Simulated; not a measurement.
# ZrSi6: a trial structure relaxed, part 2 of 3

Where does this trial cell of ZrSi6 go when cell and atoms are let free?

DFT PBE, scalar-relativistic, plane waves, PAW. Earlier steps stand in the parts before.

## Step 4: Final relaxation

The end of the coarse run is made exact in the group found at a tolerance of 0.06 Å and reduced to its primitive cell.

input.yaml reads:

```yaml
crystal:
  lattice:
    - [5.6592439132, 0.0, 0.0]
    - [0.0, 5.6592439132, 0.0]
    - [0.0, 0.0, 5.6592439132]
  atoms:
    - { symbol: Zr, position: [0.0, 0.0, 0.0] }
    - { symbol: Si, position: [0.8026444164, 0.5, 0.5] }
    - { symbol: Si, position: [0.1973555836, 0.5, 0.5] }
    - { symbol: Si, position: [0.5, 0.8026444164, 0.5] }
    - { symbol: Si, position: [0.5, 0.1973555836, 0.5] }
    - { symbol: Si, position: [0.5, 0.5, 0.8026444164] }
    - { symbol: Si, position: [0.5, 0.5, 0.1973555836] }
basis:
  ecutwfc: 420
kpoints:
  mp_grid: { grid: [8, 8, 8] }
hamiltonian:
  xc: pbe
scf:
  occupations: { method: gaussian, width: 0.1 }
output:
  forces: true
  stress: true
  eigenvalues: true
  write_density: true
  write_potential: true
  elf: true
  volumetric_format: npy
relax:
  adjacent_minimum: "off"
  f_tol: 0.01
  max_steps: 80
  cell: { stress_tol: 0.05 }
```

Command:

```bash
$ dft run input.yaml --threads 1 --pin off --max-ram 2048MiB --backend cpu --events-out ev --progress --plain --runs-dir out
```

Output:

```text
Warning: RAYON_NUM_THREADS=1 ignored (pool sized by the plan → 1); use --threads N
[... 9 set-up lines as earlier in the session ...]
Crystal: 7 atoms, lattice volume = 181.249 Å³
Basis set: ecut = 420 eV, 3575 PW (Γ), exchange–correlation on 80×80×80 points (8 copies of the dense FFT grid, shifted against one another)
Bands: 25, of which v1, the nominal top of the filled ones, is band 18 counted from 1 (17 counted from 0)
[... 1 set-up line as earlier in the session ...]
Space group: Pm-3m (ITA 221), of the structure as read, at distance tolerance 5.7e-5 Å
k-points: 35 of 512
[... 8 set-up lines as earlier in the session ...]
SCF iter   1: F=—  HF=-7989.276897 eV  |F-HF|=—  |Δ(HF+E_count)|=         —  Δρ=1.22e-2  dr2=1.21e0  ethr=1.77e-3  ⟨swp⟩=6.4  Hψ=4631  notcnv=0
preconditioner: auto → Kerker (q_TF=auto, 2.084 Å⁻¹)  [metal: Δε(μ)=0.039 eV  Ē_g=5.789 eV  σ=0.100 eV  W_gap=0.22  n_scr=26 (ndim 8)  ℏωp=14.6 eV  f_vac=0.000  D(μ)=5.69/eV (n_scr^D=32)]
SCF iter   2: F=—  HF=-7989.215338 eV  |F-HF|=—  |Δ(HF+E_count)|=   6.16e-2  Δρ=5.55e-3  dr2=2.25e-1  ethr=1.77e-3  ⟨swp⟩=1.1  Hψ=1160  notcnv=0
SCF iter   3: F=—  HF=-7989.208307 eV  |F-HF|=—  |Δ(HF+E_count)|=   7.03e-3  Δρ=1.41e-3  dr2=1.24e-2  ethr=6.25e-4  ⟨swp⟩=1.1  Hψ=874  notcnv=0
SCF iter   4: F=—  HF=-7989.209827 eV  |F-HF|=—  |Δ(HF+E_count)|=   1.52e-3  Δρ=1.26e-3  dr2=1.25e-2  ethr=3.45e-5  ⟨swp⟩=1.6  Hψ=906  notcnv=0
SCF iter   5: F=—  HF=-7989.209459 eV  |F-HF|=—  |Δ(HF+E_count)|=   3.67e-4  Δρ=6.97e-4  dr2=3.81e-3  ethr=3.45e-5  ⟨swp⟩=1.0  Hψ=868  notcnv=0
SCF iter   6: F=—  HF=-7989.209315 eV  |F-HF|=—  |Δ(HF+E_count)|=   1.45e-4  Δρ=1.96e-4  dr2=3.08e-4  ethr=1.06e-5  ⟨swp⟩=1.0  Hψ=868  notcnv=0
SCF iter   7: F=—  HF=-7989.209306 eV  |F-HF|=—  |Δ(HF+E_count)|=   8.49e-6  Δρ=1.90e-5  dr2=2.73e-6  ethr=8.57e-7  ⟨swp⟩=1.1  Hψ=870  notcnv=0
SCF iter   8: F=—  HF=-7989.209248 eV  |F-HF|=—  |Δ(HF+E_count)|=   5.79e-5  Δρ=5.72e-6  dr2=2.57e-7  ethr=7.58e-9  ⟨swp⟩=2.3  Hψ=1142  notcnv=0  defer=4
SCF iter   9: F=-7989.209248 eV  HF=-7989.209248 eV  |F-HF|=1.16e-8  |Δ(HF+E_count)|=   7.47e-9  Δρ=1.22e-6  dr2=1.31e-8  ethr=2.78e-10  ⟨swp⟩=10.0  Hψ=5609  notcnv=0
the search or the solves at the SCF's close seem to have found levels that the self-consistency loop had missed (the run counts 1). By its estimate they hold 6.12e-10 electrons. The energies and the density leave them out; if the run goes on with those levels, later outputs use occupations computed again with them
SCF 1 converged in 9 iterations: F = -7989.209248 eV  dr2 = 1.31e-8
relax step   1: F+E_penalty+E_count = -7989.20924831 eV  Δ(F+E_penalty+E_count) = +0.000e0 eV  max|allowed force component| = 7.730e-2 eV/Å  Δτ_max = 0.0000 Å  P = +1.116 GPa  Ω = 181.249 Å³  (9 SCF iters, dr2 threshold 1.00e-7 eV, accepted)
Crystal: 7 atoms, lattice volume = 183.354 Å³
Basis set: ecut = 420 eV, 3695 PW (Γ), exchange–correlation on 80×80×80 points (8 copies of the dense FFT grid, shifted against one another)
[... 2 set-up lines as earlier in the session ...]
iter 1 solved again at ethr=3.13e-5 eV; its pass at ethr=3.10e-3 eV (dr2=1.13e-2 eV) is discarded
SCF iter   1: F=—  HF=-7989.222293 eV  |F-HF|=—  |Δ(HF+E_count)|=         —  Δρ=1.16e-3  dr2=1.22e-2  ethr=3.13e-5  ⟨swp⟩=1.6  Hψ=4164  notcnv=0
preconditioner: auto → Kerker (q_TF=auto, 2.080 Å⁻¹)  [metal: Δε(μ)=0.006 eV  Ē_g=5.623 eV  σ=0.100 eV  W_gap=0.03  n_scr=26 (ndim 8)  ℏωp=14.5 eV  f_vac=0.000  D(μ)=9.56/eV (n_scr^D=80)]
SCF iter   2: F=—  HF=-7989.221629 eV  |F-HF|=—  |Δ(HF+E_count)|=   6.64e-4  Δρ=5.47e-4  dr2=2.23e-3  ethr=3.13e-5  ⟨swp⟩=1.0  Hψ=875  notcnv=0
SCF iter   3: F=—  HF=-7989.221454 eV  |F-HF|=—  |Δ(HF+E_count)|=   1.74e-4  Δρ=9.77e-5  dr2=2.00e-5  ethr=6.19e-6  ⟨swp⟩=1.0  Hψ=875  notcnv=0
SCF iter   4: F=—  HF=-7989.221423 eV  |F-HF|=—  |Δ(HF+E_count)|=   3.10e-5  Δρ=2.48e-5  dr2=2.06e-6  ethr=5.57e-8  ⟨swp⟩=2.1  Hψ=1345  notcnv=0
iter 5 did not close the SCF: its close was put off for the readings that it lacked (scf_convergence_deferred on its scf_iter line)
SCF iter   5: F=-7989.221424 eV  HF=-7989.221424 eV  |F-HF|=3.49e-9  |Δ(HF+E_count)|=   2.75e-7  Δρ=7.59e-6  dr2=2.34e-7  ethr=5.72e-9  ⟨swp⟩=2.4  Hψ=1441  notcnv=0
SCF iter   6: F=-7989.221424 eV  HF=-7989.221424 eV  |F-HF|=4.82e-9  |Δ(HF+E_count)|=   3.86e-8  Δρ=3.06e-6  dr2=2.66e-8  ethr=6.50e-10  ⟨swp⟩=7.1  Hψ=5696  notcnv=0
SCF 2 converged in 6 iterations: F = -7989.221424 eV  dr2 = 2.66e-8
relax step   2: F+E_penalty+E_count = -7989.22142361 eV  Δ(F+E_penalty+E_count) = -1.218e-2 eV  max|allowed force component| = 5.663e-2 eV/Å  Δτ_max = 0.0023 Å  P = +0.632 GPa  Ω = 183.354 Å³  energy of the carried Pulay correction = -2.052e-4 eV  (6 SCF iters, dr2 threshold 7.00e-7 eV, accepted)
Crystal: 7 atoms, lattice volume = 186.257 Å³
Basis set: ecut = 420 eV, 3743 PW (Γ), exchange–correlation on 80×80×80 points (8 copies of the dense FFT grid, shifted against one another)
iter 1 solved again at ethr=5.38e-5 eV; its pass at ethr=3.10e-3 eV (dr2=1.94e-2 eV) is discarded
SCF iter   1: F=—  HF=-7989.229265 eV  |F-HF|=—  |Δ(HF+E_count)|=         —  Δρ=1.55e-3  dr2=2.10e-2  ethr=5.38e-5  ⟨swp⟩=1.8  Hψ=4290  notcnv=0
preconditioner: auto → Kerker (q_TF=auto, 2.075 Å⁻¹)  [metal: Δε(μ)=0.020 eV  Ē_g=5.562 eV  σ=0.100 eV  W_gap=0.11  n_scr=26 (ndim 8)  ℏωp=14.4 eV  f_vac=0.000  D(μ)=9.21/eV (n_scr^D=80)]
SCF iter   2: F=—  HF=-7989.228081 eV  |F-HF|=—  |Δ(HF+E_count)|=   1.18e-3  Δρ=7.55e-4  dr2=4.17e-3  ethr=5.38e-5  ⟨swp⟩=1.0  Hψ=875  notcnv=0
SCF iter   3: F=—  HF=-7989.227739 eV  |F-HF|=—  |Δ(HF+E_count)|=   3.42e-4  Δρ=1.22e-4  dr2=3.26e-5  ethr=1.16e-5  ⟨swp⟩=1.0  Hψ=876  notcnv=0
SCF iter   4: F=—  HF=-7989.227734 eV  |F-HF|=—  |Δ(HF+E_count)|=   5.26e-6  Δρ=3.61e-5  dr2=4.45e-6  ethr=9.07e-8  ⟨swp⟩=2.1  Hψ=1345  notcnv=0
iter 5 did not close the SCF: its close was put off for the readings that it lacked (scf_convergence_deferred on its scf_iter line)
SCF iter   5: F=-7989.227734 eV  HF=-7989.227734 eV  |F-HF|=3.09e-8  |Δ(HF+E_count)|=   5.81e-7  Δρ=1.18e-5  dr2=5.13e-7  ethr=1.24e-8  ⟨swp⟩=2.2  Hψ=1276  notcnv=0
SCF iter   6: F=-7989.227735 eV  HF=-7989.227735 eV  |F-HF|=1.68e-8  |Δ(HF+E_count)|=   4.20e-8  Δρ=4.53e-6  dr2=6.09e-8  ethr=1.42e-9  ⟨swp⟩=7.3  Hψ=5911  notcnv=0
SCF 3 converged in 6 iterations: F = -7989.227735 eV  dr2 = 6.09e-8
relax step   3: F+E_penalty+E_count = -7989.22773456 eV  Δ(F+E_penalty+E_count) = -6.311e-3 eV  max|allowed force component| = 1.715e-2 eV/Å  Δτ_max = 0.0046 Å  P = +0.043 GPa  Ω = 186.257 Å³  energy of the carried Pulay correction = -4.844e-4 eV  (6 SCF iters, dr2 threshold 7.00e-7 eV, accepted)
Crystal: 7 atoms, lattice volume = 186.436 Å³
iter 1 solved again at ethr=7.84e-7 eV; its pass at ethr=3.10e-3 eV (dr2=2.82e-4 eV) is discarded
SCF iter   1: F=—  HF=-7989.227789 eV  |F-HF|=—  |Δ(HF+E_count)|=         —  Δρ=1.79e-4  dr2=3.02e-4  ethr=7.84e-7  ⟨swp⟩=1.5  Hψ=4032  notcnv=0
preconditioner: auto → Kerker (q_TF=auto, 2.074 Å⁻¹)  [metal: Δε(μ)=0.009 eV  Ē_g=5.576 eV  σ=0.100 eV  W_gap=0.05  n_scr=26 (ndim 8)  ℏωp=14.4 eV  f_vac=0.000  D(μ)=8.87/eV (n_scr^D=80)]
SCF iter   2: F=—  HF=-7989.227763 eV  |F-HF|=—  |Δ(HF+E_count)|=   2.56e-5  Δρ=8.31e-5  dr2=6.18e-5  ethr=7.84e-7  ⟨swp⟩=1.0  Hψ=875  notcnv=0
SCF iter   3: F=—  HF=-7989.227739 eV  |F-HF|=—  |Δ(HF+E_count)|=   2.36e-5  Δρ=1.16e-5  dr2=4.93e-7  ethr=1.72e-7  ⟨swp⟩=2.2  Hψ=1192  notcnv=0
SCF iter   4: F=—  HF=-7989.227739 eV  |F-HF|=—  |Δ(HF+E_count)|=   4.33e-7  Δρ=4.39e-6  dr2=6.53e-8  ethr=1.37e-9  ⟨swp⟩=2.2  Hψ=1351  notcnv=0
iter 5 did not close the SCF: its close was put off for the readings that it lacked (scf_convergence_deferred on its scf_iter line)
SCF iter   5: F=-7989.227739 eV  HF=-7989.227739 eV  |F-HF|=2.23e-9  |Δ(HF+E_count)|=   1.15e-8  Δρ=1.22e-6  dr2=5.73e-9  ethr=1.81e-10  ⟨swp⟩=2.2  Hψ=1094  notcnv=0
SCF iter   6: F=-7989.227739 eV  HF=-7989.227739 eV  |F-HF|=1.07e-10  |Δ(HF+E_count)|=  1.74e-10  Δρ=2.76e-7  dr2=2.09e-10  ethr=1.59e-11  ⟨swp⟩=6.0  Hψ=5122  notcnv=0
SCF 4 converged in 6 iterations: F = -7989.227739 eV  dr2 = 2.09e-10
relax step   4: F+E_penalty+E_count = -7989.22773902 eV  Δ(F+E_penalty+E_count) = -4.460e-6 eV  max|allowed force component| = 1.331e-2 eV/Å  Δτ_max = 0.0008 Å  P = -0.021 GPa  Ω = 186.436 Å³  energy of the carried Pulay correction = -5.015e-4 eV  (6 SCF iters, dr2 threshold 1.84e-8 eV, accepted)
Crystal: 7 atoms, lattice volume = 186.390 Å³
iter 1 solved again at ethr=9.50e-8 eV; its pass at ethr=3.10e-3 eV (dr2=3.42e-5 eV) is discarded
SCF iter   1: F=—  HF=-7989.227779 eV  |F-HF|=—  |Δ(HF+E_count)|=         —  Δρ=6.60e-5  dr2=3.71e-5  ethr=9.50e-8  ⟨swp⟩=1.4  Hψ=4050  notcnv=0
preconditioner: auto → Kerker (q_TF=auto, 2.074 Å⁻¹)  [metal: Δε(μ)=0.010 eV  Ē_g=5.580 eV  σ=0.100 eV  W_gap=0.06  n_scr=26 (ndim 8)  ℏωp=14.4 eV  f_vac=0.000  D(μ)=8.77/eV (n_scr^D=80)]
SCF iter   2: F=—  HF=-7989.227765 eV  |F-HF|=—  |Δ(HF+E_count)|=   1.48e-5  Δρ=3.13e-5  dr2=7.74e-6  ethr=9.50e-8  ⟨swp⟩=1.0  Hψ=875  notcnv=0
SCF iter   3: F=—  HF=-7989.227762 eV  |F-HF|=—  |Δ(HF+E_count)|=   3.10e-6  Δρ=4.52e-6  dr2=6.85e-8  ethr=2.15e-8  ⟨swp⟩=2.1  Hψ=1202  notcnv=0
iter 4 did not close the SCF: its close was put off for the readings that it lacked (scf_convergence_deferred on its scf_iter line)
SCF iter   4: F=-7989.227762 eV  HF=-7989.227762 eV  |F-HF|=1.14e-9  |Δ(HF+E_count)|=   2.01e-8  Δρ=1.81e-6  dr2=7.97e-9  ethr=1.90e-10  ⟨swp⟩=2.1  Hψ=1368  notcnv=0
iter 5 did not close the SCF: its close was put off for the readings that it lacked (scf_convergence_deferred on its scf_iter line)
SCF iter   5: F=-7989.227762 eV  HF=-7989.227762 eV  |F-HF|=2.56e-10  |Δ(HF+E_count)|=   3.03e-9  Δρ=4.41e-7  dr2=5.69e-10  ethr=2.21e-11  ⟨swp⟩=2.5  Hψ=1262  notcnv=0
SCF iter   6: F=-7989.227762 eV  HF=-7989.227762 eV  |F-HF|=1.82e-12  |Δ(HF+E_count)|=  2.73e-12  Δρ=7.22e-8  dr2=1.22e-11  ethr=1.58e-12  ⟨swp⟩=5.1  Hψ=4785  notcnv=0
SCF 5 converged in 6 iterations: F = -7989.227762 eV  dr2 = 1.22e-11
relax step   5: F+E_penalty+E_count = -7989.22776159 eV  Δ(F+E_penalty+E_count) = -2.257e-5 eV  max|allowed force component| = 1.430e-5 eV/Å  Δτ_max = 0.0004 Å  P = -0.000 GPa  Ω = 186.390 Å³  energy of the carried Pulay correction = -4.971e-4 eV  (6 SCF iters, accepted)
Initial wavefunctions: pseudopotential atomic-orbital guess (no wavefunctions were taken with the density)
iter 1 solved again at ethr=1.36e-6 eV; its pass at ethr=3.10e-3 eV (dr2=4.88e-4 eV) is discarded
SCF iter   1: F=—  HF=-7989.228349 eV  |F-HF|=—  |Δ(HF+E_count)|=         —  Δρ=1.94e-5  dr2=7.74e-8  ethr=1.36e-6  ⟨swp⟩=3.1  Hψ=6776  notcnv=0
eigensolver tolerance schedule: the retry pair's looser diagonalisation over-reported the residual by 6307.13 of it (diagonalisation noise at an unbounded share of the residual, at the tolerance the schedule requests for it); recorded, not acted on — ethr = c·dr2/N_el stays at c = 1.0e-1
preconditioner: auto → Kerker (q_TF=auto, 2.074 Å⁻¹)  [metal: Δε(μ)=0.010 eV  Ē_g=5.579 eV  σ=0.100 eV  W_gap=0.06  n_scr=26 (ndim 8)  ℏωp=14.4 eV  f_vac=0.000  D(μ)=8.79/eV (n_scr^D=80)]
SCF iter   2: F=—  HF=-7989.228344 eV  |F-HF|=—  |Δ(HF+E_count)|=   5.10e-6  Δρ=9.92e-6  dr2=3.68e-8  ethr=2.15e-10  ⟨swp⟩=3.1  Hψ=2027  notcnv=0
SCF iter   3: F=—  HF=-7989.228344 eV  |F-HF|=—  |Δ(HF+E_count)|=   5.91e-7  Δρ=3.53e-6  dr2=3.34e-9  ethr=1.02e-10  ⟨swp⟩=2.3  Hψ=1537  notcnv=0
iter 4 did not close the SCF: its close was put off for the readings that it lacked (scf_convergence_deferred on its scf_iter line)
SCF iter   4: F=-7989.228344 eV  HF=-7989.228344 eV  |F-HF|=5.67e-10  |Δ(HF+E_count)|=   7.68e-8  Δρ=3.61e-7  dr2=5.57e-11  ethr=9.27e-12  ⟨swp⟩=2.0  Hψ=1354  notcnv=0
iter 5 did not close the SCF: its close was put off for the readings that it lacked (scf_convergence_deferred on its scf_iter line)
SCF iter   5: F=-7989.228344 eV  HF=-7989.228344 eV  |F-HF|=9.09e-13  |Δ(HF+E_count)|=  5.73e-10  Δρ=6.00e-8  dr2=1.22e-11  ethr=1.00e-12  ⟨swp⟩=1.0  Hψ=875  notcnv=0
iter 6 did not close the SCF: its close was put off for the readings that it lacked (scf_convergence_deferred on its scf_iter line)
SCF iter   6: F=-7989.228344 eV  HF=-7989.228344 eV  |F-HF|=0.00e0  |Δ(HF+E_count)|=  3.64e-12  Δρ=2.27e-8  dr2=9.38e-13  ethr=1.00e-12  ⟨swp⟩=1.0  Hψ=875  notcnv=0
iter 7 did not close the SCF: its close was put off for the readings that it lacked (scf_convergence_deferred on its scf_iter line)
SCF iter   7: F=-7989.228344 eV  HF=-7989.228344 eV  |F-HF|=1.82e-12  |Δ(HF+E_count)|=    0.00e0  Δρ=1.13e-8  dr2=4.13e-13  ethr=1.00e-12  ⟨swp⟩=1.0  Hψ=875  notcnv=0
SCF iter   8: F=-7989.228344 eV  HF=-7989.228344 eV  |F-HF|=2.73e-12  |Δ(HF+E_count)|=    0.00e0  Δρ=5.46e-9  dr2=7.82e-14  ethr=1.00e-12  ⟨swp⟩=3.1  Hψ=3002  notcnv=0
SCF 6 converged in 8 iterations: F = -7989.228344 eV  dr2 = 7.82e-14
relax step   6: F+E_penalty+E_count = -7989.22834439 eV  Δ(F+E_penalty+E_count) = -5.828e-4 eV  max|allowed force component| = 1.155e-4 eV/Å  Δτ_max = 0.0000 Å  P = +0.005 GPa  Ω = 186.390 Å³  stress off target by 4.95e-3 GPa  SCF on the basis re-selected at this cell (its energy is not comparable with the rows above)  (8 SCF iters)
basis re-selected at this cell: Δ(F+E_penalty+E_count) = -5.828e-4 eV, ΔP = +0.005 GPa vs the last step (what re-selecting the basis moved, of the pressure what is left beyond the Pulay correction that the steps carried, after the strain that the cell walked since its last selection, with what the two solves' SCF thresholds leave and, on support functions, any second-order correction that the steps lacked; it is no measure of the basis error at this ecutwfc). This SCF's stress stands 4.95e-3 GPa from its target on what of the cell is left free (relax.cell.stress_tol is 5.00e-2 GPa) and its largest allowed force component is 1.15e-4 eV/Å (relax.f_tol is 1.00e-2 eV/Å): within both
SCF converged after 8 iterations
Free energy (F): -7989.228344 eV
Harris-Foulkes:  -7989.228344 eV  (|F-HF|=2.73e-12)
Internal energy: -7989.184401 eV  (E = F + TS)
E sigma→0 (E₀):  -7989.206373 eV
Entropy (-TS):   -0.043943 eV (-6.278 meV/atom)
Fermi energy:    5.424349 eV
--- Per-component energies (eV) ---
  E_band       = -215.986751
  E_kinetic    = 563.908842
  E_local      = -1304.770413  (includes V_loc(G=0)·N_el)
  E_nonlocal   = 239.908927
  E_hartree    = 420.380771
  E_xc         = -486.319351
  E_vxc        = -462.276604  (∫ρ·V_xc dr)
  E_paw        = -6028.852704  (= ΣΔE_a)
  E_vpaw       = -93.519119  (= ΣTr[D̂ρ^β])
  E_aug_tail   = 0.000069  (compensation charges beyond the density's cutoff)
  E_ewald      = -1393.440543
  E_smearing   = -0.043943  (= −TS)
  E_closure    = -0.000000  (closes the sum)
  Σ components = -7989.228344   (vs F -7989.228344, Δ=0.00e0)
--- Forces (eV/Å), atoms counted from 1 ---
  atom   1  Zr     0.00000000     0.00000000     0.00000000
  atom   2  Si    -0.00011550     0.00000000    -0.00000000
  atom   3  Si     0.00011550    -0.00000000     0.00000000
  atom   4  Si     0.00000000    -0.00011550    -0.00000000
  atom   5  Si    -0.00000000     0.00011550    -0.00000000
  atom   6  Si     0.00000000    -0.00000000    -0.00011550
  atom   7  Si    -0.00000000     0.00000000     0.00011550
  max |Σ_I F_I| component: 5.78e-17 eV/Å
--- Stress (GPa, compression-positive) ---
        0.004947      -0.000000       0.000000
       -0.000000       0.004947      -0.000000
        0.000000      -0.000000       0.004947
  P = ⅓ Tr σ = 0.0049 GPa (0.049 kbar)
--- Band table (eV; the first three rows and the last of 35) ---
  k-point 0: bands = ["-45.4314", "-23.3606", "-23.3606", "-23.3606", "-7.8072", "-2.3772", "-2.3772", "-2.3772", "-2.3623", "-2.3623", "-0.9600", "3.0187", "3.0187", "3.0187", "5.0378", "5.0830", "5.0830", "5.0830", "5.4065", "5.4065", "5.7727", "5.7727", "5.7727", "5.8477", "5.8477"]
  k-point 1: bands = ["-45.4314", "-23.3607", "-23.3606", "-23.3606", "-7.7796", "-3.1251", "-2.3637", "-2.3637", "-2.3571", "-1.7393", "-0.6850", "2.8144", "2.8144", "3.0353", "4.6968", "4.7452", "5.1929", "5.1929", "5.4434", "5.6071", "5.6071", "5.7284", "5.7503", "6.2556", "6.3297"]
  k-point 2: bands = ["-45.4314", "-23.3608", "-23.3606", "-23.3606", "-7.7087", "-3.7661", "-2.3443", "-2.3302", "-2.3302", "-1.4873", "0.1365", "2.4403", "2.4403", "3.0771", "4.2504", "4.3659", "5.0462", "5.0462", "5.5658", "5.6214", "6.0117", "6.0117", "6.1368", "6.6570", "6.8862"]
  k-point 34: bands = ["-45.4314", "-23.3609", "-23.3609", "-23.3609", "-7.1123", "-4.2234", "-4.2234", "-4.2234", "1.1717", "1.1717", "1.1717", "1.9047", "1.9047", "1.9047", "4.2030", "4.2030", "4.7825", "5.2236", "5.6087", "5.6087", "5.6087", "5.8152", "5.8152", "7.6305", "7.6305"]
--- Relaxed structure (5 steps of the walk, 5 accepted, 1 SCFs on fresh bases) ---
  F+E_penalty+E_count = -7989.22834439 eV   max|allowed force component| = 1.155e-4 eV/Å   (the final SCF, on the basis selected at the relaxed cell)
  cell:  # Å, volume = 186.3901 Å³
    - [5.712255832403367, 5.115751414778595e-34, -9.429032019395842e-35]
    - [6.078716386972213e-34, 5.712255832403367, -6.419766481290786e-35]
    - [1.9459917146412697e-34, -6.419766481290786e-35, 5.712255832403367]
  atoms:
    - { symbol: Zr, position: [4.3789884872647564e-20, -5.473735609080728e-21, -5.473735609080912e-21] }
    - { symbol: Si, position: [0.8014911962035609, 0.5, 0.5] }
    - { symbol: Si, position: [0.19850880379643915, 0.5, 0.5] }
    - { symbol: Si, position: [0.5, 0.8014911962035609, 0.5] }
    - { symbol: Si, position: [0.5, 0.19850880379643915, 0.5] }
    - { symbol: Si, position: [0.5, 0.5, 0.8014911962035609] }
    - { symbol: Si, position: [0.5, 0.5, 0.19850880379643915] }
```

Run time: 74 s. Hardware: 1 thread of Arm Neoverse V1, shared host; peak memory 0.48 GiB.

The steps of the relaxation:

| step | E - E(step 1) (eV/cell) | largest force component (eV/Å) | pressure (GPa) | volume (Å³) |
| --- | --- | --- | --- | --- |
| 1 | 0.0000 | 0.0773 | 1.12 | 181.25 |
| 2 | -0.0122 | 0.0566 | 0.63 | 183.35 |
| 3 | -0.0185 | 0.0171 | 0.04 | 186.26 |
| 4 | -0.0185 | 0.0133 | -0.02 | 186.44 |
| 5 | -0.0185 | 0.0000 | 0.00 | 186.39 |
| 6 | -0.0191 | 0.0001 | 0.00 | 186.39 |

Step 1 is the start. Step 6 repeats the geometry before it on a plane-wave basis chosen anew for that cell, so its energy need not be comparable with the rows above.

|  | before | after | change |
| --- | --- | --- | --- |
| a (Å) | 5.659 | 5.712 | +0.9 % |
| b (Å) | 5.659 | 5.712 | +0.9 % |
| c (Å) | 5.659 | 5.712 | +0.9 % |
| volume (Å³/atom) | 25.89 | 26.63 | +2.8 % |
| shortest distance (Å) | 2.234 | 2.268 | +1.5 % |
| space group (0.01 Å) | Pm-3m | Pm-3m | same |

Forces and stress were held to the start's 48 operations: a distortion of lower symmetry was not tested.

Density in a lattice plane of the grid's cell (edges 5.71 and 5.71 Å, at 0.500 of the third edge), which holds Si.

Values in e/Å³, 12 rows by 12 columns:
```
0.02 0.02 0.04 0.08 0.22 0.42 0.48 0.42 0.22 0.08 0.04 0.02
0.03 0.04 0.06 0.13 0.29 0.28 0.11 0.28 0.29 0.13 0.06 0.04
0.07 0.08 0.13 0.21 0.37 0.35 0.16 0.35 0.37 0.21 0.13 0.08
0.18 0.22 0.29 0.37 0.43 0.44 0.40 0.44 0.43 0.37 0.29 0.22
0.41 0.42 0.28 0.35 0.44 0.34 0.29 0.34 0.44 0.35 0.28 0.42
0.57 0.48 0.11 0.16 0.40 0.29 0.23 0.29 0.40 0.16 0.11 0.48
0.41 0.42 0.28 0.35 0.44 0.34 0.29 0.34 0.44 0.35 0.28 0.42
0.18 0.22 0.29 0.37 0.43 0.44 0.40 0.44 0.43 0.37 0.29 0.22
0.07 0.08 0.13 0.21 0.37 0.35 0.16 0.35 0.37 0.21 0.13 0.08
0.03 0.04 0.06 0.13 0.29 0.28 0.11 0.28 0.29 0.13 0.06 0.04
0.02 0.02 0.04 0.08 0.22 0.42 0.48 0.42 0.22 0.08 0.04 0.02
0.02 0.02 0.03 0.07 0.18 0.41 0.57 0.41 0.18 0.07 0.03 0.02
```
Columns run along the first of these edges and rows up along the second, over one cell in 12 and 12 even steps from the bottom left corner. Atoms in the plane (fractional): Si at (0.80, 0.50), Si at (0.20, 0.50), Si at (0.50, 0.80), Si at (0.50, 0.20).

ELF in the same plane.

Ten even steps from '0' (0.09) to '9' (0.90):
```
000000246899999864200000
000001356777777765310000
000012467644444676421000
001124577633533677542110
122345678742224787654322
445667788864346888776654
667777887765456778877776
888645677643334677654688
998533245432123454233589
998555224421112442255589
998533245432123454233589
888645677643334677654688
667777887765456778877776
445667788864346888776654
122345678742224787654322
001124577633533677542110
000012467644444676421000
000001356777777765310000
000000246899999864200000
000000135799999753100000
```
Columns run along the first of these edges and rows up along the second, over one cell in 24 and 20 even steps from the bottom left corner. Atoms in the plane (fractional): Si at (0.80, 0.50), Si at (0.20, 0.50), Si at (0.50, 0.80), Si at (0.50, 0.20).

Both are smooth fields of the valence electrons: close to the nuclei they are not physical.

The highest ELF values outside the cores: 0.90 on the Si–Si line, 0.9 Å from Si.

(Continued in part 3 of 3.)
